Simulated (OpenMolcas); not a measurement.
# A workflow on F

Wanted: a series of 9 runs (ROHF/def2-TZVPP, CASSCF(7,4)/def2-TZVPP, CASPT2(7,4)/def2-TZVPP, CASPT2[IPEA 0](7,4)/def2-TZVPP, SC-NEVPT2(7,4)/def2-TZVPP, PC-NEVPT2(7,4)/def2-TZVPP, MC-PDFT[tPBE](7,4)/def2-TZVPP, MC-PDFT[ftPBE](7,4)/def2-TZVPP, and more) of F. 

Program for the calculation: OpenMolcas 26.06.

## Step 1: A single-point energy at ROHF/def2-TZVPP (run 1)

Input file step1.inp:

```
&gateway
 baslib=$CurrDir
 basisset
 F.def2-TZVPP....
 F1 0.000000 0.000000 0.000000 angstrom
 End of Basis

&seward

&scf
 uhf
 spin=2
 prorbitals=1

&rasscf
 fileorb=$Project.UnaOrb
 spin=2
 nactel=1 0 0
 inactive=4
 ras2=1
 outorbitals=Canonical
 orblisting=NoCore
```

The basis set def2-TZVPP is read from a file made from the Basis Set Exchange's data (not shown).

The run is started by

```console
$ export MOLCAS_MEM=1860
$ pymolcas step1.inp > step1.log
```

The log of the run:

```text
--- Start Module: gateway ---
[...]
--- Stop Module: gateway /rc=_RC_ALL_IS_WELL_ ---
[...]
      Basis functions           31
[...]
--- Start Module: scf ---
[...]
       Convergence after   9 Iterations
[...]
::    Total SCF energy                                -99.4117985004
[...]
      Total spin, S                                     0.5018373829
[...]
--- Stop Module: scf /rc=_RC_ALL_IS_WELL_ ---
--- Start Module: rasscf ---
[...]
      Number of active orbitals                  1
[...]
      Spin quantum number                      0.5
[...]
      Active orbitals                            1
[...]
      Number of CSFs                             1
[...]
      Number of root(s) required                 1
[...]
      Convergence after  6 iterations
[...]
      printout of CI-coefficients larger than  0.05 for root  1
      energy=     -99.407167
      conf/sym  1     Coeff  Weight
             1  u   1.00000 1.00000
      Natural orbitals and occupation numbers for root  1
      sym 1:   1.000000
      ************************************************************************************************************************
      *                                                    Final results                                                     *
[...]
::    RASSCF root number  1 Total energy:    -99.40716747
[...]
      Total electronic charge=    9.000000
      Total            charge=   -0.000000
[...]
      Dipole Moment (debye):
      Origin of the operator (angstrom)=    0.0000    0.0000    0.0000
                   X=  3.3967E-16               Y= -3.2337E-16               Z=  4.7668E-16           Total=  6.6870E-16
      Quadrupole Moment (debye*angstrom):
[...]
--- Stop Module: rasscf /rc=_RC_ALL_IS_WELL_ ---
[...]
```

Run time: 3.3 s. Hardware: 1 thread of Intel Xeon Platinum 8259CL at 2.50GHz (Skylake/Cascade Lake), shared host; peak memory 0.37 GiB.

## Step 2: The F atom: a single-point energy at CASSCF(7,4)/def2-TZVPP (run 2)

Input file step2.inp:

```
&gateway
baslib=$CurrDir
basisset
F.def2-TZVPP....
F1 0.000000 0.000000 0.000000 angstrom
End of Basis
&seward
&rasscf
fileorb=$CurrDir/step1.RasOrb
spin=2
nactel=7 0 0
inactive=1
ras2=4
orblisting=NoCore
```

The basis set def2-TZVPP is read from a file made from the Basis Set Exchange's data (not shown).

Run the same way, it converges to -99.40717 Eh (log not shown).

Runs 3 to 7 aren't shown in full; the table further down has their settings and results.

## Step 3: The F atom: the energy at MC-PDFT[ftPBE](7,4)/def2-TZVPP (run 8)

Input file step8.input:

```
* F MC-PDFT

&GATEWAY
 BasLib = $CurrDir
 BasisSet
 F.def2-TZVPP....
 F1 0.000000 0.000000 0.000000 angstrom
 End of Basis

&SEWARD

&RASSCF
 FileOrb = $CurrDir/step2.RasOrb
 Spin = 2
 Nactel = 7 0 0
 Inactive = 1
 Ras2 = 4
 OrbListing = NoCore

&MCPDFT
 KSDFT = FT:PBE
```

The basis set def2-TZVPP is read from a file made from the Basis Set Exchange's data (not shown).

The run is started by

```console
$ export MOLCAS_MEM=1860
$ pymolcas step8.input > step8.log
```

The log of the run:

```text
--- Start Module: gateway ---
[...]
--- Stop Module: gateway /rc=_RC_ALL_IS_WELL_ ---
[...]
      Basis functions           31
[...]
--- Start Module: rasscf ---
[...]
      Number of active orbitals                  4
[...]
      Spin quantum number                      0.5
[...]
      Active orbitals                            4
[...]
      Number of CSFs                             4
[...]
      Number of root(s) required                 1
[...]
 ###    WARNING: Problems in orbital optimization.                           ###
 ###############################################################################
  Warning: In symmetry  1, orbital p=   2 has diagonal density matrix element D(p,p) close to two. (2 - D(p,p))=  4.440892E-16
[...]
 ###    WARNING: Problems in orbital optimization.                           ###
 ###############################################################################
  Warning: In symmetry  1, orbital p=   2 has diagonal density matrix element D(p,p) close to two. (2 - D(p,p))=  4.440892E-16
[...]
 ###    WARNING: Problems in orbital optimization.                           ###
 ###############################################################################
  Warning: In symmetry  1, orbital p=   2 has diagonal density matrix element D(p,p) close to two. (2 - D(p,p))=  8.881784E-16
[...]
      Convergence after  4 iterations
[...]
      printout of CI-coefficients larger than  0.05 for root  1
      energy=     -99.407167
      conf/sym  1111     Coeff  Weight
             1  222u   1.00000 1.00000
      Natural orbitals and occupation numbers for root  1
      sym 1:   2.000000   2.000000   2.000000   1.000000
      ************************************************************************************************************************
      *                                                    Final results                                                     *
[...]
::    RASSCF root number  1 Total energy:    -99.40716747
[...]
      Total electronic charge=    9.000000
      Total            charge=   -0.000000
[...]
      Dipole Moment (debye):
      Origin of the operator (angstrom)=    0.0000    0.0000    0.0000
                   X=  3.3967E-16               Y= -3.2337E-16               Z=  4.7668E-16           Total=  6.6870E-16
      Quadrupole Moment (debye*angstrom):
[...]
--- Stop Module: rasscf /rc=_RC_ALL_IS_WELL_ ---
--- Start Module: mcpdft ---
[...]
::    MCPDFT root number  1 Total energy:    -99.68485499
--- Stop Module: mcpdft /rc=_RC_ALL_IS_WELL_ ---
[...]
```

It took 2.6 s on 1 thread of Intel Xeon Platinum 8259CL at 2.50GHz (Skylake/Cascade Lake), shared host; peak memory 0.37 GiB.

## Step 4: The F atom: the energy at MRCI(7,4)/def2-TZVPP (run 9)

Input file step9.input:

```
&gateway
 baslib = $CurrDir
 basisset
 F.def2-TZVPP....
 F1 0.000000 0.000000 0.000000 angstrom
 End of Basis

&seward

&rasscf
 fileorb = $CurrDir/step2.RasOrb
 spin = 2
 nactel = 7 0 0
 inactive = 1
 ras2 = 4
 orblisting = NoCore

&motra
 lumorb
 frozen = 1

&guga
 electrons = 7
 spin = 2
 inactive = 0
 active = 4
 ciall = 1

&mrci
 sdci
```

The basis set def2-TZVPP is read from a file made from the Basis Set Exchange's data (not shown).

The run is started by

```console
$ export MOLCAS_MEM=1860
$ pymolcas step9.input > step9.log
```

The log of the run:

```text
--- Start Module: gateway ---
[...]
--- Stop Module: gateway /rc=_RC_ALL_IS_WELL_ ---
[...]
      Basis functions           31
[...]
      Number of active orbitals                  4
[...]
      Spin quantum number                      0.5
[...]
      Active orbitals                            4
[...]
      Number of CSFs                             4
[...]
      Number of root(s) required                 1
[...]
 ###    WARNING: Problems in orbital optimization.                           ###
 ###############################################################################
  Warning: In symmetry  1, orbital p=   2 has diagonal density matrix element D(p,p) close to two. (2 - D(p,p))=  4.440892E-16
[...]
 ###    WARNING: Problems in orbital optimization.                           ###
 ###############################################################################
  Warning: In symmetry  1, orbital p=   2 has diagonal density matrix element D(p,p) close to two. (2 - D(p,p))=  4.440892E-16
[...]
      Convergence after  4 iterations
[...]
      printout of CI-coefficients larger than  0.05 for root  1
      energy=     -99.407167
      conf/sym  1111     Coeff  Weight
             1  222u   1.00000 1.00000
      Natural orbitals and occupation numbers for root  1
      sym 1:   2.000000   2.000000   2.000000   1.000000
      ************************************************************************************************************************
      *                                                    Final results                                                     *
[...]
::    RASSCF root number  1 Total energy:    -99.40716747
[...]
      Dipole Moment (debye):
      Origin of the operator (angstrom)=    0.0000    0.0000    0.0000
                   X=  3.3967E-16               Y= -3.2337E-16               Z=  4.7668E-16           Total=  6.6870E-16
      Quadrupole Moment (debye*angstrom):
[...]
      *** WARNING: Default frozen orbitals is overwritten by user input.
      *** Default values:   1
[...]
--- Start Module: guga ---
[...]
--- Stop Module: guga /rc=_RC_ALL_IS_WELL_ ---
--- Start Module: mrci ---
[...]
       (But an ACPF correction will be computed)
       USE THE DEFAULT ACPF G-VALUE GFAC=  0.28571428571428570
[...]
                      CI ENERGY:   -99.61720432
[...]
                ACPF CORRECTION:    -0.00534869
[...]
      Total electronic charge=    9.000000
      Total            charge=    0.000000
[...]
     ACPF CORRECTION:     -0.00534869
[...]
  CI State   1     Total energy:    -99.61720432     QDav:     -0.00756522     QACPF:     -0.00534869
[...]
--- Stop Module: mrci /rc=_RC_ALL_IS_WELL_ ---
[...]
```

It took 2.6 s on 1 thread of Intel Xeon Platinum 8259CL at 2.50GHz (Skylake/Cascade Lake), shared host; peak memory 0.37 GiB.

## Step 5: The series

```
run                           level   active rule  inactive  energy (Eh)  dipole moment (D) of the reference  wall time
  1                 ROHF/def2-TZVPP             –         –   -99.407167                                0.00      3.3 s
  2          CASSCF(7,4)/def2-TZVPP  full valence         1   -99.407167                                0.00      2.3 s
  3          CASPT2(7,4)/def2-TZVPP  full valence         1   -99.612812                                0.00      2.4 s
  4  CASPT2[IPEA 0](7,4)/def2-TZVPP  full valence         1   -99.615223                                0.00      2.4 s
  5       SC-NEVPT2(7,4)/def2-TZVPP  full valence         1   -99.589716                                0.00      2.4 s
  6       PC-NEVPT2(7,4)/def2-TZVPP  full valence         1   -99.590086                                0.00      2.4 s
  7   MC-PDFT[tPBE](7,4)/def2-TZVPP  full valence         1   -99.653978                                0.00      2.6 s
  8  MC-PDFT[ftPBE](7,4)/def2-TZVPP  full valence         1   -99.684855                                0.00      2.6 s
  9            MRCI(7,4)/def2-TZVPP  full valence         1   -99.617204                                0.00      2.6 s
```

## Step 6: Results

```
                                     quantity         value
                  F atom, run 9: total energy  -99.61720 Eh
F atom, run 9: dipole moment (CASSCF density)        0.00 D
```

In words: Below the ROHF energy at the same shape and in the same basis (def2-TZVPP): CASSCF(7,4) +0.0 mEh; CASPT2(7,4) -205.6 mEh; CASPT2[IPEA 0](7,4) -208.1 mEh; SC-NEVPT2(7,4) -182.5 mEh; PC-NEVPT2(7,4) -182.9 mEh; MRCI(7,4) -210.0 mEh. Active-space methods hold only the correlation inside their space unless a perturbation or CI step follows. All runs together took 23 s, the longest 3.3 s.
